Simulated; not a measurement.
# SnPb: the cost of one run

Method: DFT LDA, scalar-relativistic, plane waves, PAW.

3 further runs of the same task are left out: 3 set aside as unsound or not needed.

## Step 1: The structure to begin with

The structure is cubic, space group Fm-3m (No. 225). The conventional cell has a = 6.257 Å, b = 6.257 Å, c = 6.257 Å, α = 90.00°, β = 90.00°, γ = 90.00°. Around Sn (site symmetry m-3m) lie 6 Pb at 3.13 Å. Pb (site symmetry m-3m) is surrounded by 6 Sn at 3.13 Å.

Structure file:

```cif
data_structure
_symmetry_space_group_name_H-M 'Fm-3m'
_symmetry_Int_Tables_number 225
_cell_length_a 6.2566
_cell_length_b 6.2566
_cell_length_c 6.2566
_cell_angle_alpha 90.000
_cell_angle_beta 90.000
_cell_angle_gamma 90.000
_cell_volume 244.91
loop_
_atom_site_label
_atom_site_type_symbol
_atom_site_symmetry_multiplicity
_atom_site_Wyckoff_symbol
_atom_site_fract_x
_atom_site_fract_y
_atom_site_fract_z
_atom_site_occupancy
Sn1 Sn 4 a 0.00000 0.00000 0.00000 1
Pb1 Pb 4 b 0.50000 0.00000 0.00000 1
```

This is a trial structure built by rule; it need not be a known or stable form of this composition.

The cell is the ideal cubic rocksalt prototype; whether it is the stable structure of this composition wasn't checked.

## Step 2: Single point at 1.050 V0

Input file input.yaml:

```yaml
crystal:
  lattice:
    - [0.0, 3.1283, 3.1283]
    - [3.1283, 0.0, 3.1283]
    - [3.1283, 3.1283, 0.0]
  atoms:
    - { symbol: Sn, position: [0.0, 0.0, 0.0] }
    - { symbol: Pb, position: [0.5, 0.5, 0.5] }
basis:
  ecutwfc: 420
kpoints:
  mp_grid: { grid: [12, 12, 12] }
hamiltonian:
  xc: lda
scf:
  occupations: { method: fermi_dirac, width: 0.15 }
output:
  forces: true
  stress: true
  eigenvalues: true
  write_density: true
  write_potential: true
  elf: true
  volumetric_format: npy
```

Command:

```bash
$ dft run input.yaml --threads 1 --pin off --max-ram 1228MiB --backend cpu --events-out ev --progress --plain --runs-dir out
```

**Question.** How long does this run take on 1 thread of Arm Neoverse V2, shared host, and how much memory does it need?

About 6.3 s, with a peak of 0.34 GiB.
